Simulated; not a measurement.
# Be3Br: structure types compared, part 4 of 4

2 trial structures of Be3Br are relaxed, then compared.

DFT PBE, scalar-relativistic, plane waves, PAW. Earlier steps stand in the parts before.

### 7 The relaxation (candidate B)

The input, input.yaml:

```yaml
crystal:
  lattice:
    - [-1.805892916, 1.805892916, 4.0339426176]
    - [1.805892916, -1.805892916, 4.0339426176]
    - [1.805892916, 1.805892916, -4.0339426176]
  atoms:
    - { symbol: Be, position: [0.5, 0.5, 0.0] }
    - { symbol: Be, position: [0.25, 0.75, 0.5] }
    - { symbol: Be, position: [0.75, 0.25, 0.5] }
    - { symbol: Br, position: [0.0, 0.0, 0.0] }
basis:
  ecutwfc: 420
kpoints:
  mp_grid: { grid: [18, 18, 18] }
hamiltonian:
  xc: pbe
scf:
  occupations: { method: gaussian, width: 0.1 }
output:
  forces: true
  stress: true
  eigenvalues: true
relax:
  adjacent_minimum: "off"
  f_tol: 0.01
  max_steps: 80
  cell: { stress_tol: 0.05 }
```

On the command line:

```bash
$ dft run input.yaml --threads 1 --pin off --max-ram 2560MiB --backend cpu --events-out ev --progress --plain --runs-dir out
```

Standard output:

```text
Warning: RAYON_NUM_THREADS=1 ignored (pool sized by the plan → 1); use --threads N
Engine: dft, aarch64-unknown-linux-gnu
Pseudopotentials: kind: paw
Pseudopotential: Be, paw, valence charge 2, recommended cutoff 420 eV (normal), Be.paw
Pseudopotential: Br, paw, valence charge 7, recommended cutoff 420 eV (normal), Br.paw
Functional definition: PBE
  parameter kappa = 0.804
  parameter beta = 0.06672455060314922
  exchange = pbe_x(kappa = kappa, mu = beta*pi^2/3)
  correlation = pbe_c(beta = beta)
Crystal: 4 atoms, lattice volume = 52.623 Å³
Basis set: ecut = 420 eV, 1009 PW (Γ), exchange–correlation on 64×64×64 points (8 copies of the dense FFT grid, shifted against one another)
Bands: 11, of which v1, the nominal top of the filled ones, is band 7 counted from 1 (6 counted from 0)
Symmetry: 16 space group operations
Space group: I4/mmm (ITA 139), of the structure as read, at distance tolerance 3.7e-5 Å
k-points: 480 of 5832
Non-local potential: Be, projectors of the file, l = 0: 2, l = 1: 2, l = 2: 1
Non-local potential: Br, projectors of the file, l = 0: 2, l = 1: 2, l = 2: 2
PAW form: soft (Blöchl's): semilocal exchange-correlation on the pseudo side does not see the compensation charge
PAW one-centre angular grid: Be, 110 points (default); XC on 64 Gauss nodes
PAW one-centre angular grid: Br, 110 points (default); XC on 64 Gauss nodes
Initial density: superposition of atomic densities (neutral atoms: chi_scale 0, normalization atom), corrected by the library's trained network
Initial wavefunctions: pseudopotential atomic-orbital guess
Functional: x = pbe(κ = 0.804, μ = 0.2195149727645171), c = pbe(β = 0.06672455060314922)
SCF iter   1: F=—  HF=-3057.054495 eV  |F-HF|=—  |Δ(HF+E_count)|=         —  Δρ=3.59e-3  dr2=6.22e-3  ethr=1.77e-3  ⟨swp⟩=6.9  Hψ=35671  notcnv=0
preconditioner: auto → Kerker (q_TF=auto, 2.161 Å⁻¹)  [metal: Δε(μ)=0.002 eV  Ē_g=7.537 eV  σ=0.100 eV  W_gap=0.01  n_scr=10 (ndim 8)  ℏωp=17.0 eV  f_vac=0.000  D(μ)=1.82/eV (n_scr^D=14)]
SCF iter   2: F=—  HF=-3057.053131 eV  |F-HF|=—  |Δ(HF+E_count)|=   1.36e-3  Δρ=2.08e-3  dr2=1.98e-3  ethr=4.79e-5  ⟨swp⟩=2.0  Hψ=10216  notcnv=0
SCF iter   3: F=—  HF=-3057.053013 eV  |F-HF|=—  |Δ(HF+E_count)|=   1.17e-4  Δρ=3.88e-4  dr2=9.06e-5  ethr=1.53e-5  ⟨swp⟩=1.6  Hψ=6294  notcnv=0
SCF iter   4: F=—  HF=-3057.053028 eV  |F-HF|=—  |Δ(HF+E_count)|=   1.47e-5  Δρ=8.63e-5  dr2=2.85e-6  ethr=6.97e-7  ⟨swp⟩=2.4  Hψ=7849  notcnv=0
iter 5 did not close the SCF: its close was put off for the readings that it lacked (scf_convergence_deferred on its scf_iter line)
SCF iter   5: F=-3057.053028 eV  HF=-3057.053028 eV  |F-HF|=1.23e-8  |Δ(HF+E_count)|=   3.57e-7  Δρ=1.16e-5  dr2=4.49e-8  ethr=2.19e-8  ⟨swp⟩=2.7  Hψ=8221  notcnv=0
SCF iter   6: F=-3057.053028 eV  HF=-3057.053028 eV  |F-HF|=1.07e-9  |Δ(HF+E_count)|=   5.20e-9  Δρ=2.43e-6  dr2=3.65e-9  ethr=3.45e-10  ⟨swp⟩=4.2  Hψ=25348  notcnv=0
SCF 1 converged in 6 iterations: F = -3057.053028 eV  dr2 = 3.65e-9
relax step   1: F+E_penalty+E_count = -3057.05302765 eV  Δ(F+E_penalty+E_count) = +0.000e0 eV  max|allowed force component| = 2.949e-17 eV/Å  Δτ_max = 0.0000 Å  P = +1.046 GPa  Ω = 52.623 Å³  (6 SCF iters, dr2 threshold 1.00e-7 eV, accepted)
Crystal: 4 atoms, lattice volume = 53.929 Å³
Basis set: ecut = 420 eV, 1047 PW (Γ), exchange–correlation on 64×64×64 points (8 copies of the dense FFT grid, shifted against one another)
Initial density: handed on by an earlier stage of this run
Initial wavefunctions: those handed on with the density
iter 1 solved again at ethr=1.19e-4 eV; its pass at ethr=3.10e-3 eV (dr2=1.54e-2 eV) is discarded
SCF iter   1: F=—  HF=-3057.108886 eV  |F-HF|=—  |Δ(HF+E_count)|=         —  Δρ=3.81e-3  dr2=1.55e-2  ethr=1.19e-4  ⟨swp⟩=1.3  Hψ=41381  notcnv=0
preconditioner: auto → Kerker (q_TF=auto, 2.152 Å⁻¹)  [metal: Δε(μ)=0.001 eV  Ē_g=7.426 eV  σ=0.100 eV  W_gap=0.01  n_scr=10 (ndim 8)  ℏωp=16.8 eV  f_vac=0.000  D(μ)=1.46/eV (n_scr^D=10)]
SCF iter   2: F=—  HF=-3057.105431 eV  |F-HF|=—  |Δ(HF+E_count)|=   3.46e-3  Δρ=1.99e-3  dr2=4.02e-3  ethr=1.19e-4  ⟨swp⟩=1.3  Hψ=5990  notcnv=0
SCF iter   3: F=—  HF=-3057.104306 eV  |F-HF|=—  |Δ(HF+E_count)|=   1.12e-3  Δρ=3.76e-4  dr2=7.92e-5  ethr=3.09e-5  ⟨swp⟩=2.4  Hψ=7774  notcnv=0
SCF iter   4: F=—  HF=-3057.104272 eV  |F-HF|=—  |Δ(HF+E_count)|=   3.40e-5  Δρ=4.30e-5  dr2=1.01e-6  ethr=6.09e-7  ⟨swp⟩=2.0  Hψ=7293  notcnv=0
SCF iter   5: F=-3057.104272 eV  HF=-3057.104272 eV  |F-HF|=7.78e-9  |Δ(HF+E_count)|=   2.68e-8  Δρ=7.20e-6  dr2=3.20e-8  ethr=3.08e-9  ⟨swp⟩=7.0  Hψ=29812  notcnv=0
SCF 2 converged in 5 iterations: F = -3057.104272 eV  dr2 = 3.20e-8
relax step   2: F+E_penalty+E_count = -3057.10427203 eV  Δ(F+E_penalty+E_count) = -5.124e-2 eV  max|allowed force component| = 1.214e-17 eV/Å  Δτ_max = 0.0000 Å  P = -0.149 GPa  Ω = 53.929 Å³  energy of the carried Pulay correction = -1.940e-4 eV  (5 SCF iters, dr2 threshold 4.00e-7 eV, accepted)
Crystal: 4 atoms, lattice volume = 53.111 Å³
iter 1 solved again at ethr=2.63e-4 eV; its pass at ethr=3.10e-3 eV (dr2=3.41e-2 eV) is discarded
SCF iter   1: F=—  HF=-3057.201132 eV  |F-HF|=—  |Δ(HF+E_count)|=         —  Δρ=5.19e-3  dr2=3.39e-2  ethr=2.63e-4  ⟨swp⟩=1.1  Hψ=44004  notcnv=0
preconditioner: auto → Kerker (q_TF=auto, 2.158 Å⁻¹)  [metal: Δε(μ)=0.008 eV  Ē_g=7.497 eV  σ=0.100 eV  W_gap=0.05  n_scr=10 (ndim 8)  ℏωp=16.9 eV  f_vac=0.000  D(μ)=1.62/eV (n_scr^D=10)]
SCF iter   2: F=—  HF=-3057.195634 eV  |F-HF|=—  |Δ(HF+E_count)|=   5.50e-3  Δρ=2.98e-3  dr2=9.66e-3  ethr=2.61e-4  ⟨swp⟩=1.1  Hψ=5322  notcnv=0
SCF iter   3: F=—  HF=-3057.193432 eV  |F-HF|=—  |Δ(HF+E_count)|=   2.20e-3  Δρ=5.24e-4  dr2=1.85e-4  ethr=7.43e-5  ⟨swp⟩=2.1  Hψ=6987  notcnv=0
SCF iter   4: F=—  HF=-3057.193342 eV  |F-HF|=—  |Δ(HF+E_count)|=   8.94e-5  Δρ=7.41e-5  dr2=4.89e-6  ethr=1.42e-6  ⟨swp⟩=2.1  Hψ=7097  notcnv=0
SCF iter   5: F=-3057.193342 eV  HF=-3057.193342 eV  |F-HF|=1.14e-8  |Δ(HF+E_count)|=   7.13e-7  Δρ=1.08e-5  dr2=4.92e-8  ethr=3.08e-9  ⟨swp⟩=7.1  Hψ=30439  notcnv=0
SCF 3 converged in 5 iterations: F = -3057.193342 eV  dr2 = 4.92e-8
relax step   3: F+E_penalty+E_count = -3057.19334158 eV  Δ(F+E_penalty+E_count) = -8.907e-2 eV  max|allowed force component| = 5.204e-18 eV/Å  Δτ_max = 0.0000 Å  P = +1.345 GPa  Ω = 53.111 Å³  energy of the carried Pulay correction = -6.146e-5 eV  (5 SCF iters, dr2 threshold 4.00e-7 eV, accepted)
[... from here on, the SCF cycles and remarks between the steps are left out ...]
relax step   4: F+E_penalty+E_count = -3057.27837498 eV  Δ(F+E_penalty+E_count) = -8.503e-2 eV  max|allowed force component| = 1.301e-18 eV/Å  Δτ_max = 0.0000 Å  P = +1.795 GPa  Ω = 53.312 Å³  energy of the carried Pulay correction = -8.459e-5 eV  (5 SCF iters, dr2 threshold 4.00e-7 eV, accepted)
relax step   5: F+E_penalty+E_count = -3057.35061053 eV  Δ(F+E_penalty+E_count) = -7.224e-2 eV  max|allowed force component| = 4.337e-19 eV/Å  Δτ_max = 0.0000 Å  P = +0.816 GPa  Ω = 54.781 Å³  energy of the carried Pulay correction = -2.987e-4 eV  (5 SCF iters, dr2 threshold 4.00e-7 eV, accepted)
relax step   6: F+E_penalty+E_count = -3057.41286784 eV  Δ(F+E_penalty+E_count) = -6.226e-2 eV  max|allowed force component| = 1.084e-18 eV/Å  Δτ_max = 0.0000 Å  P = +0.587 GPa  Ω = 55.700 Å³  energy of the carried Pulay correction = -4.263e-4 eV  (5 SCF iters, dr2 threshold 4.00e-7 eV, accepted)
relax step   7: F+E_penalty+E_count = -3057.46070418 eV  Δ(F+E_penalty+E_count) = -4.784e-2 eV  max|allowed force component| = 2.602e-18 eV/Å  Δτ_max = 0.0000 Å  P = +0.746 GPa  Ω = 56.188 Å³  energy of the carried Pulay correction = -4.894e-4 eV  (5 SCF iters, dr2 threshold 4.00e-7 eV, accepted)
relax step   8: F+E_penalty+E_count = -3057.49035750 eV  Δ(F+E_penalty+E_count) = -2.965e-2 eV  max|allowed force component| = 2.602e-18 eV/Å  Δτ_max = 0.0000 Å  P = +0.267 GPa  Ω = 57.205 Å³  energy of the carried Pulay correction = -6.272e-4 eV  (5 SCF iters, dr2 threshold 4.00e-7 eV, accepted)
relax step   9: F+E_penalty+E_count = -3057.50131798 eV  Δ(F+E_penalty+E_count) = -1.096e-2 eV  max|allowed force component| = 2.602e-18 eV/Å  Δτ_max = 0.0000 Å  P = +0.704 GPa  Ω = 57.493 Å³  energy of the carried Pulay correction = -6.598e-4 eV  (5 SCF iters, dr2 threshold 4.00e-7 eV, accepted)
relax step  10: F+E_penalty+E_count = -3057.50263591 eV  Δ(F+E_penalty+E_count) = -1.318e-3 eV  max|allowed force component| = 3.903e-18 eV/Å  Δτ_max = 0.0000 Å  P = +0.078 GPa  Ω = 58.036 Å³  energy of the carried Pulay correction = -7.359e-4 eV  (5 SCF iters, dr2 threshold 4.00e-7 eV, accepted)
relax step  11: F+E_penalty+E_count = -3057.50265344 eV  Δ(F+E_penalty+E_count) = -1.753e-5 eV  max|allowed force component| = 5.204e-18 eV/Å  Δτ_max = 0.0000 Å  P = +0.004 GPa  Ω = 58.127 Å³  energy of the carried Pulay correction = -7.483e-4 eV  (4 SCF iters, dr2 threshold 2.66e-8 eV, accepted)
relax step  12: F+E_penalty+E_count = -3057.57526512 eV  Δ(F+E_penalty+E_count) = -7.261e-2 eV  max|allowed force component| = 6.505e-18 eV/Å  Δτ_max = 0.0000 Å  P = +1.061 GPa  Ω = 58.127 Å³  stress off target by 2.91e0 GPa  SCF on the basis re-selected at this cell (its energy is not comparable with the rows above)  (6 SCF iters)
relax step  13: F+E_penalty+E_count = -3057.60837184 eV  Δ(F+E_penalty+E_count) = -3.311e-2 eV  max|allowed force component| = 1.735e-18 eV/Å  Δτ_max = 0.0000 Å  P = +0.953 GPa  Ω = 59.325 Å³  energy of the carried Pulay correction = -1.637e-4 eV  (5 SCF iters, dr2 threshold 4.00e-7 eV, accepted)
relax step  14: F+E_penalty+E_count = -3057.63106548 eV  Δ(F+E_penalty+E_count) = -2.269e-2 eV  max|allowed force component| = 6.939e-18 eV/Å  Δτ_max = 0.0000 Å  P = +0.800 GPa  Ω = 60.761 Å³  energy of the carried Pulay correction = -3.560e-4 eV  (5 SCF iters, dr2 threshold 4.00e-7 eV, accepted)
Crystal: 4 atoms, lattice volume = 62.729 Å³
Basis set: ecut = 420 eV, 1241 PW (Γ), exchange–correlation on 90×90×90 points (8 copies of the dense FFT grid, shifted against one another)
iter 1 solved again at ethr=1.44e-4 eV; its pass at ethr=3.10e-3 eV (dr2=1.88e-2 eV) is discarded
SCF iter   1: F=—  HF=-3057.646888 eV  |F-HF|=—  |Δ(HF+E_count)|=         —  Δρ=2.25e-3  dr2=1.98e-2  ethr=1.44e-4  ⟨swp⟩=1.3  Hψ=43258  notcnv=0
preconditioner: auto → Kerker (q_TF=auto, 2.099 Å⁻¹)  [metal: Δε(μ)=0.003 eV  Ē_g=7.469 eV  σ=0.100 eV  W_gap=0.01  n_scr=12 (ndim 8)  ℏωp=15.5 eV  f_vac=0.000  D(μ)=2.09/eV (n_scr^D=12)]
SCF iter   2: F=—  HF=-3057.644272 eV  |F-HF|=—  |Δ(HF+E_count)|=   2.62e-3  Δρ=1.18e-3  dr2=4.99e-3  ethr=1.44e-4  ⟨swp⟩=1.0  Hψ=5280  notcnv=0
SCF iter   3: F=—  HF=-3057.643304 eV  |F-HF|=—  |Δ(HF+E_count)|=   9.68e-4  Δρ=3.57e-4  dr2=1.50e-4  ethr=3.84e-5  ⟨swp⟩=1.3  Hψ=5795  notcnv=0
SCF iter   4: F=—  HF=-3057.643257 eV  |F-HF|=—  |Δ(HF+E_count)|=   4.62e-5  Δρ=6.26e-5  dr2=5.40e-6  ethr=1.15e-6  ⟨swp⟩=2.4  Hψ=7742  notcnv=0
SCF iter   5: F=-3057.643257 eV  HF=-3057.643257 eV  |F-HF|=5.34e-8  |Δ(HF+E_count)|=   2.27e-7  Δρ=1.53e-5  dr2=1.99e-7  ethr=3.08e-9  ⟨swp⟩=7.4  Hψ=30792  notcnv=0
SCF 15 converged in 5 iterations: F = -3057.643257 eV  dr2 = 1.99e-7
relax step  15: F+E_penalty+E_count = -3057.64325720 eV  Δ(F+E_penalty+E_count) = -1.219e-2 eV  max|allowed force component| = 5.638e-18 eV/Å  Δτ_max = 0.0000 Å  P = +0.170 GPa  Ω = 62.729 Å³  energy of the carried Pulay correction = -6.131e-4 eV  (5 SCF iters, dr2 threshold 4.00e-7 eV, accepted)
Crystal: 4 atoms, lattice volume = 64.054 Å³
Basis set: ecut = 420 eV, 1265 PW (Γ), exchange–correlation on 90×90×90 points (8 copies of the dense FFT grid, shifted against one another)
iter 1 solved again at ethr=7.26e-5 eV; its pass at ethr=3.10e-3 eV (dr2=9.44e-3 eV) is discarded
SCF iter   1: F=—  HF=-3057.649525 eV  |F-HF|=—  |Δ(HF+E_count)|=         —  Δρ=1.60e-3  dr2=9.88e-3  ethr=7.26e-5  ⟨swp⟩=1.3  Hψ=43236  notcnv=0
preconditioner: auto → Kerker (q_TF=auto, 2.092 Å⁻¹)  [metal: Δε(μ)=0.007 eV  Ē_g=7.457 eV  σ=0.100 eV  W_gap=0.04  n_scr=12 (ndim 8)  ℏωp=15.4 eV  f_vac=0.000  D(μ)=2.08/eV (n_scr^D=12)]
SCF iter   2: F=—  HF=-3057.648330 eV  |F-HF|=—  |Δ(HF+E_count)|=   1.19e-3  Δρ=8.35e-4  dr2=2.40e-3  ethr=7.26e-5  ⟨swp⟩=1.0  Hψ=5280  notcnv=0
SCF iter   3: F=—  HF=-3057.647923 eV  |F-HF|=—  |Δ(HF+E_count)|=   4.07e-4  Δρ=2.49e-4  dr2=6.50e-5  ethr=1.85e-5  ⟨swp⟩=1.3  Hψ=5776  notcnv=0
SCF iter   4: F=—  HF=-3057.647892 eV  |F-HF|=—  |Δ(HF+E_count)|=   3.12e-5  Δρ=4.18e-5  dr2=1.36e-6  ethr=5.00e-7  ⟨swp⟩=2.4  Hψ=8165  notcnv=0
Step cancelled. What follows is not a result of the run: it is the report of the last solve that finished, which converged after 5 SCF iterations.
Free energy (F): -3057.643257 eV
Harris-Foulkes:  -3057.643257 eV  (|F-HF|=5.34e-8)
Internal energy: -3057.632989 eV  (E = F + TS)
E sigma→0 (E₀):  -3057.638123 eV
Entropy (-TS):   -0.010268 eV (-2.567 meV/atom)
Fermi energy:    6.038684 eV
--- Per-component energies (eV) ---
  E_band       = -13.880454
  E_kinetic    = 185.834238
  E_local      = -282.250723  (includes V_loc(G=0)·N_el)
  E_nonlocal   = 85.059594
  E_hartree    = 86.470570
  E_xc         = -318.756755
  E_vxc        = -159.626371  (∫ρ·V_xc dr)
  E_paw        = -2425.289449  (= ΣΔE_a)
  E_vpaw       = -15.842341  (= ΣTr[D̂ρ^β])
  E_aug_tail   = -0.000002  (compensation charges beyond the density's cutoff)
  E_ewald      = -388.700462
  E_smearing   = -0.010268  (= −TS)
  E_closure    = -0.000000  (closes the sum)
  Σ components = -3057.643257   (vs F -3057.643257, Δ=0.00e0)
--- Forces (eV/Å), atoms counted from 1 ---
  atom   1  Be     0.00000000     0.00000000     0.00000000
  atom   2  Be     0.00000000    -0.00000000    -0.00000000
  atom   3  Be     0.00000000     0.00000000     0.00000000
  atom   4  Br     0.00000000    -0.00000000     0.00000000
  max |Σ_I F_I| component: 5.20e-18 eV/Å
--- Stress (GPa, compression-positive) ---
       -0.075767      -0.000000      -0.000000
       -0.000000      -0.075767       0.000000
       -0.000000       0.000000       0.599765
  P = ⅓ Tr σ = 0.1494 GPa (1.494 kbar)
--- Band table (eV; the first three rows and the last of 480) ---
  k-point 0: bands = ["-13.2208", "-1.4114", "-0.6475", "0.5256", "0.5256", "6.2081", "6.4637", "8.4149", "8.4149", "9.5153", "10.7982"]
  k-point 1: bands = ["-13.1769", "-1.3419", "-0.6089", "0.3348", "0.3867", "6.2193", "6.7582", "8.0649", "8.3346", "9.8321", "10.7894"]
  k-point 2: bands = ["-13.0474", "-1.1371", "-0.5802", "-0.1573", "0.1337", "6.1845", "7.3983", "7.5590", "8.1130", "10.5733", "10.6614"]
  k-point 479: bands = ["-13.2187", "-2.2196", "0.5208", "0.5208", "1.2263", "3.7738", "7.1750", "8.5173", "8.5173", "9.5478", "10.1998"]
End of that report.
Error: SIGTERM received: cancelled by the caller after 4 completed SCF iterations
```

Run time: 6.3 min. Hardware: 1 thread of Arm Neoverse V1, shared host.

The run hit its time limit, so its numbers aren't used.

### 8 Ranking

The summary covers parts 1 to 4.

Formation energies count from the elements, computed with the same settings in runs not shown here.

Rows marked E are candidates relaxed earlier by the same steps.

```
candidate                           start  space group at the end  atoms  volume (Å³/atom)  energy above the lowest (meV/atom)  gap on the mesh (eV)  formation energy (eV/atom)
        A    K3N type (P6_3/mcm, No. 193)                P6_3/mcm      8             14.61                                 0.0                  0.00                      +0.243
       E1  anti-AlF3 type (R-3c, No. 167)                    R-3c      8             13.90                               606.1                  0.00                      +0.849
```

**Reading.** The lowest is A, in P6_3/mcm; E1 follows 606 meV/atom higher. Other structures, not tried here, may lie lower. The lowest formation energy here, +0.24 eV/atom, is positive, so the elements lie lower than the structures tried; another structure of the compound can lie lower. Candidate B gave no relaxed structure. The final runs have no spin polarisation, so no magnetic state was tried and one may lie lower.
